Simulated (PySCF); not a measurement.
# C6H10OSi: excited states

Wanted: excited states for C6H10OSi (`COC1=CC=C(C)[SiH2]1`).

Programs: PySCF 2.14.0, with routines of our own; each step states its level. All values are computed. Atoms count from 0.

## 1. The starting structure

18 atoms, charge 0, multiplicity 1; geometry from: GFN2-xTB.

## 2. Excited states: TDA CAM-B3LYP/def2-SVP

Job settings and geometry (Å):

```
{"job": {"kind": "states", "xc": "CAM-B3LYP", "basis": "def2-SVP", "tda": true, "soc": true, "nstates": 8, "ntriplets": 5, "nquad": 4}, "charge": 0, "multiplicity": 1}
C      3.243250    -0.465288     0.550705
O      2.215218     0.428731     0.913349
C      0.971535     0.171320     0.437073
C      0.566930    -0.838878    -0.351778
C     -0.847571    -0.826768    -0.684233
C     -1.602515     0.166393    -0.186162
C     -3.066432     0.318844    -0.434642
Si    -0.503361     1.298081     0.854156
H      4.151518    -0.094514     1.023109
H      3.029926    -1.477860     0.908696
H      3.378416    -0.491472    -0.535570
H      1.197225    -1.625810    -0.738535
H     -1.243023    -1.610988    -1.316647
H     -3.616416     0.297875     0.506195
H     -3.442627    -0.477315    -1.075527
H     -3.273383     1.276843    -0.911434
H     -0.347829     2.651261     0.320421
H     -0.819621     1.305862     2.282508
```

Method: TDA CAM-B3LYP/def2-SVP excited states, vertical, gas phase, spin-orbit mean-field couplings.

Command:

```bash
OMP_NUM_THREADS=1 python excited_run.py task.json out
```

The driver reads the jobs from task.json and runs them one after another.

Log:

```text
coarse grid: 15432 points
cycle   1  E = -598.6682104398  dE =  1.249e+00  |g| = 5.313e-01  |ddm| = 4.502e+00
cycle   2  E = -598.6719889561  dE = -3.779e-03  |g| = 5.677e-01  |ddm| = 1.029e+00
cycle   3  E = -598.7321865125  dE = -6.020e-02  |g| = 8.355e-02  |ddm| = 5.343e-01
cycle   4  E = -598.7332836057  dE = -1.097e-03  |g| = 4.048e-02  |ddm| = 1.152e-01
cycle   5  E = -598.7337007817  dE = -4.172e-04  |g| = 1.003e-02  |ddm| = 5.311e-02
cycle   6  E = -598.7337252204  dE = -2.444e-05  |g| = 3.215e-03  |ddm| = 1.384e-02
cycle   7  E = -598.7337282059  dE = -2.986e-06  |g| = 5.550e-04  |ddm| = 3.927e-03
final grid: 144104 points
cycle   8  E = -598.8389643880  dE = -3.403e-05  |g| = 3.567e-03  |ddm| = 2.423e-02
cycle   9  E = -598.8389648893  dE = -5.013e-07  |g| = 3.495e-03  |ddm| = 7.122e-03
cycle  10  E = -598.8389675716  dE = -2.682e-06  |g| = 6.633e-04  |ddm| = 3.375e-03
cycle  11  E = -598.8389676554  dE = -8.382e-08  |g| = 1.535e-04  |ddm| = 7.443e-04
cycle  12  E = -598.8389676610  dE = -5.628e-09  |g| = 4.921e-05  |ddm| = 2.151e-04
cycle  13  E = -598.8389676616  dE = -5.737e-10  |g| = 1.426e-05  |ddm| = 5.286e-05
converged SCF energy = -598.8389676616

Singlet excitations
state   eV       nm        f     d(h-e)  d(exc)  Lambda  PR(NTO)  |dmu|/D   mu/D   main configurations
  1   4.3180   287.1   0.17145   0.458   2.814   0.788   1.083    1.582    2.561   H->L 0.95
  2   5.6662   218.8   0.00003   1.794   3.316   0.344   1.026    5.207    6.152   H->L+1 0.97
  3   5.9329   209.0   0.00004   0.276   2.727   0.546   1.044    0.351    0.793   H-1->L 0.97
  4   6.7101   184.8   0.00305   1.168   3.456   0.304   1.014    2.990    3.815   H->L+2 0.90
  5   6.9688   177.9   0.00786   0.598   3.191   0.434   1.917                     H->L+3 0.37, H-3->L 0.33, H->L+5 0.22
  6   6.9789   177.7   0.02501   0.197   3.109   0.788   1.822                     H-2->L 0.65, H->L+6 0.32
  7   6.9854   177.5   0.00649   0.518   3.028   0.505   1.966                     H-3->L 0.61, H->L+3 0.23, H->L+5 0.09
  8   7.3747   168.1   0.02324   1.399   3.698   0.378   1.079                     H->L+5 0.55, H->L+3 0.20

Triplet excitations (Tamm-Dancoff)
state   eV     d(h-e)  d(exc)  Lambda  PR(NTO)   main configurations
  1   2.4615   0.219   2.555   0.793   1.059   H->L 0.95
  2   4.8018   0.146   2.176   0.789   1.977   H-2->L 0.50, H->L+6 0.41
  3   5.4693   0.246   2.686   0.535   1.172   H-1->L 0.91
  4   5.5227   1.648   3.254   0.355   1.140   H->L+1 0.91
  5   6.3128   0.476   2.635   0.593   1.139   H-3->L 0.90
S1 - T1 = 1.8565 eV

Spin-orbit couplings |<S|Hso|T>| (cm-1)
             T1       T2       T3       T4       T5
S0        0.214    0.080   13.123    3.567    6.403
S1        0.009    0.036   10.816   11.102    6.641
S2        6.394    2.587    1.612    0.221    1.969
S3        8.334    5.542    0.746    2.393   25.139
S4        4.056    0.647    3.428   14.387    0.865
S5        5.133    4.127   13.388    9.741    0.505
S6        0.223    0.171    8.053    1.188    7.450
S7        3.755    4.089   21.436    0.148    1.458
S8        1.555    0.836    0.364    5.879    0.859
T1 sublevels (cm-1): 0.000 0.000 0.000   radiative rates (1/s): 0.000168 0.000272 0.0477
```

Wall time 28 s (1 thread of Intel Xeon 6975P-C, shared host); peak memory 0.78 GiB.

In short:

```csv
quantity,value
S1 less T1,1.86 eV
```

Orbitals, density, ELF and potential are computed afterwards from the orbital file.

Frontier orbitals at CAM-B3LYP/def2-SVP, with the share of their density that lies nearest to each atom:

```csv
orbital,energy (eV),lies on
HOMO,-6.80,"C5 25 %; C2, C3 about 19 % each; O1 14 %"
LUMO,0.36,"C2, C5 about 20 % each; C4 16 %; C3 10 %"
```

ELF in a plane through or near 12 of the atoms.

Ten even steps from ' ' (0.00) to '@' (1.00):
```
                                                        
                                                        
                                                        
                            ....                        
                          ..::--::                      
                --++..  ........--..                    
        ****    ##%%++  ----++**  ::                    
      **@@@@**..##**##--%%##**##::##    ..              
      %%@@@@@@==##==##++##@@....@@%%::::====..          
      **@@@@##--##****::::++..++++::%%++--**::          
      ..++**--====::::##%%++..==----@@--====..          
            ==**==  ::++==--%%::%%**==**@@@@++          
            ..::..  ##@@--==##**----  ##@@@@@@--        
                  ..@@@@@@--++%%@@%%  --@@@@@@::        
                  --@@@@%%  ==@@@@@@..  ##@@==          
                    %%%%..  ::@@@@@@..                  
                              **@@##                    
                                                        
                                                        
                                                        
```
The map spans 13.6 Å across and 9.8 Å up, centred on the molecule. Atoms in the plane (x, y in Å): C0 (-3.3, 0.0), O1 (-2.2, 0.9), C2 (-1.0, 0.4), C3 (-0.6, -0.9), C4 (0.8, -1.2), C5 (1.6, -0.1), C6 (3.1, -0.2), Si7 (0.6, 1.5), H8 (-4.2, 0.6), H11 (-1.3, -1.8), H12 (1.2, -2.2), H14 (3.5, -1.2).

log10 of the density (e/Å³) in the same plane.

Ten even steps from '0' (-4.0) to '9' (2.1):
```
0000000000000000000000000000
0000000000000111110000000000
0000000000001222221000000000
0000000000112334332100000000
0000000012223445432100000000
0001122244434555543211100000
0012333455545578543322210000
0013455567766688654444321000
0023566679766666665555431000
0023567866677656776666432000
0013456865567656786786432000
0012345654569767766666431000
0001234544567669655566431000
0000123334566566654455421000
0000012223555456654343320000
0000000012333344543222100000
0000000001222223332110000000
0000000000000011211000000000
0000000000000000000000000000
0000000000000000000000000000
```
The map spans 13.6 Å across and 9.8 Å up, centred on the molecule. Atoms in the plane (x, y in Å): C0 (-3.3, 0.0), O1 (-2.2, 0.9), C2 (-1.0, 0.4), C3 (-0.6, -0.9), C4 (0.8, -1.2), C5 (1.6, -0.1), C6 (3.1, -0.2), Si7 (0.6, 1.5), H8 (-4.2, 0.6), H11 (-1.3, -1.8), H12 (1.2, -2.2), H14 (3.5, -1.2).

On the surface of density 0.002 e/bohr³ the electrostatic potential runs from -1.13 V near O1 to 0.93 V near H17.

## 3. Excited states: TDA CAM-B3LYP/6-31G in dimethylsulfoxide

Settings changed since step 2:

```diff
@@ -1,2 +1,2 @@
-{"job": {"kind": "states", "xc": "CAM-B3LYP", "basis": "def2-SVP", "tda": true, "soc": true, "nstates": 8, "ntriplets": 5, "nquad": 4}, "charge": 0, "multiplicity": 1}
+{"job": {"kind": "states", "xc": "CAM-B3LYP", "basis": "6-31G", "tda": true, "soc": true, "nstates": 8, "ntriplets": 5, "nquad": 4, "solvent": "dimethylsulfoxide", "frozen_core": false}, "charge": 0, "multiplicity": 1}
 C      3.243250    -0.465288     0.550705
```

With the program's defaults for keys left out, this is: TDA CAM-B3LYP/6-31G excited states, vertical, IEF-PCM dimethylsulfoxide (non-equilibrium response), spin-orbit mean-field couplings.

Log:

```text
coarse grid: 15432 points
cycle   1  E = -599.0290449695  dE =  1.414e+00  |g| = 5.023e-01  |ddm| = 4.042e+00
cycle   2  E = -599.0314232141  dE = -2.378e-03  |g| = 5.543e-01  |ddm| = 9.894e-01
cycle   3  E = -599.0896858853  dE = -5.826e-02  |g| = 6.639e-02  |ddm| = 4.827e-01
cycle   4  E = -599.0905122652  dE = -8.264e-04  |g| = 3.193e-02  |ddm| = 1.063e-01
cycle   5  E = -599.0907744433  dE = -2.622e-04  |g| = 7.897e-03  |ddm| = 4.142e-02
cycle   6  E = -599.0907905863  dE = -1.614e-05  |g| = 1.159e-03  |ddm| = 9.223e-03
cycle   7  E = -599.0907914467  dE = -8.604e-07  |g| = 4.414e-04  |ddm| = 3.071e-03
final grid: 144104 points
cycle   8  E = -599.0174059308  dE = -1.091e-05  |g| = 3.393e-03  |ddm| = 1.497e-02
cycle   9  E = -599.0174069890  dE = -1.058e-06  |g| = 2.970e-03  |ddm| = 6.496e-03
cycle  10  E = -599.0174090965  dE = -2.107e-06  |g| = 5.631e-04  |ddm| = 2.950e-03
cycle  11  E = -599.0174091560  dE = -5.957e-08  |g| = 7.561e-05  |ddm| = 4.891e-04
cycle  12  E = -599.0174091580  dE = -1.993e-09  |g| = 2.556e-05  |ddm| = 1.851e-04
cycle  13  E = -599.0174091582  dE = -2.030e-10  |g| = 6.983e-06  |ddm| = 4.275e-05
converged SCF energy = -599.0174091582

Singlet excitations
state   eV       nm        f     d(h-e)  d(exc)  Lambda  PR(NTO)  |dmu|/D   mu/D   main configurations
  1   4.5094   274.9   0.23854   0.432   2.847   0.810   1.085    1.698    3.119   H->L 0.95
  2   5.5636   222.8   0.00035   1.796   3.385   0.339   1.017    6.209    7.712   H->L+1 0.98
  3   6.1458   201.7   0.00003   0.277   2.767   0.531   1.043    0.395    1.271   H-1->L 0.97
  4   6.7847   182.7   0.00039   1.811   3.528   0.281   1.010    6.377    7.879   H->L+2 0.97
  5   7.1601   173.2   0.04810   0.220   3.138   0.791   1.656                     H-2->L 0.72, H->L+4 0.24
  6   7.2257   171.6   0.02251   0.480   2.788   0.574   1.117                     H-3->L 0.92
  7   7.5416   164.4   0.00275   0.279   3.144   0.461   1.190                     H->L+3 0.89
  8   7.9436   156.1   0.00035   0.310   2.907   0.496   1.075                     H-5->L 0.79, H-6->L 0.13

Triplet excitations (Tamm-Dancoff)
state   eV     d(h-e)  d(exc)  Lambda  PR(NTO)   main configurations
  1   2.5629   0.217   2.558   0.814   1.064   H->L 0.95
  2   4.9226   0.143   2.168   0.796   1.955   H-2->L 0.52, H->L+4 0.40
  3   5.4134   1.753   3.347   0.340   1.022   H->L+1 0.97
  4   5.7455   0.341   2.708   0.531   1.055   H-1->L 0.96
  5   6.6410   0.493   2.687   0.572   1.130   H-3->L 0.89
S1 - T1 = 1.9464 eV

Spin-orbit couplings |<S|Hso|T>| (cm-1)
             T1       T2       T3       T4       T5
S0        0.132    0.144    5.305   12.780    7.948
S1        0.005    0.080   10.410   12.071    7.334
S2        6.234    2.427    0.448    2.008    1.286
S3        8.409    5.935    2.416    0.037   25.246
S4        4.927    1.099   13.774    0.608    1.571
S5        0.045    0.031    2.394    8.241    8.681
S6        6.145    6.640    1.574   25.371    1.513
S7        2.536    1.089    7.184    2.485    0.895
S8        7.767    8.999    0.442   10.304    9.621
T1 sublevels (cm-1): 0.000 0.002 0.002   radiative rates (1/s): 0.00199 0.000129 0.0363
```

Run time: 16 s. Hardware: 1 thread of Intel Xeon 6975P-C, shared host; peak memory 0.8 GiB.

In short:

```csv
quantity,value
S1 less T1,1.95 eV
```

## 4. Excited states (C6H10OSi+): CAM-B3LYP/pcseg-1

Settings changed since step 3:

```diff
@@ -1,2 +1,2 @@
-{"job": {"kind": "states", "xc": "CAM-B3LYP", "basis": "6-31G", "tda": true, "soc": true, "nstates": 8, "ntriplets": 5, "nquad": 4, "solvent": "dimethylsulfoxide", "frozen_core": false}, "charge": 0, "multiplicity": 1}
+{"job": {"kind": "states", "xc": "CAM-B3LYP", "basis": "pcseg-1", "tda": true, "soc": true, "nstates": 8, "ntriplets": 5, "nquad": 4, "scf": {"max_cycle": 58}}, "charge": 1, "multiplicity": 1}
 C      3.243250    -0.465288     0.550705
```

Method: CAM-B3LYP/pcseg-1.

Log:

```text
RuntimeError: Electron number 67 and spin 0 are not consistent
Note mol.spin = 2S = Nalpha - Nbeta, not 2S+1
```

It took 0.02 s on 1 thread of Intel Xeon 6975P-C, shared host.

Diagnosis: Charge and multiplicity don't fit the number of electrons: an even count needs an odd multiplicity, and the reverse. Cure: mend the charge or the multiplicity.

(Part 1 of 2 ends here.)
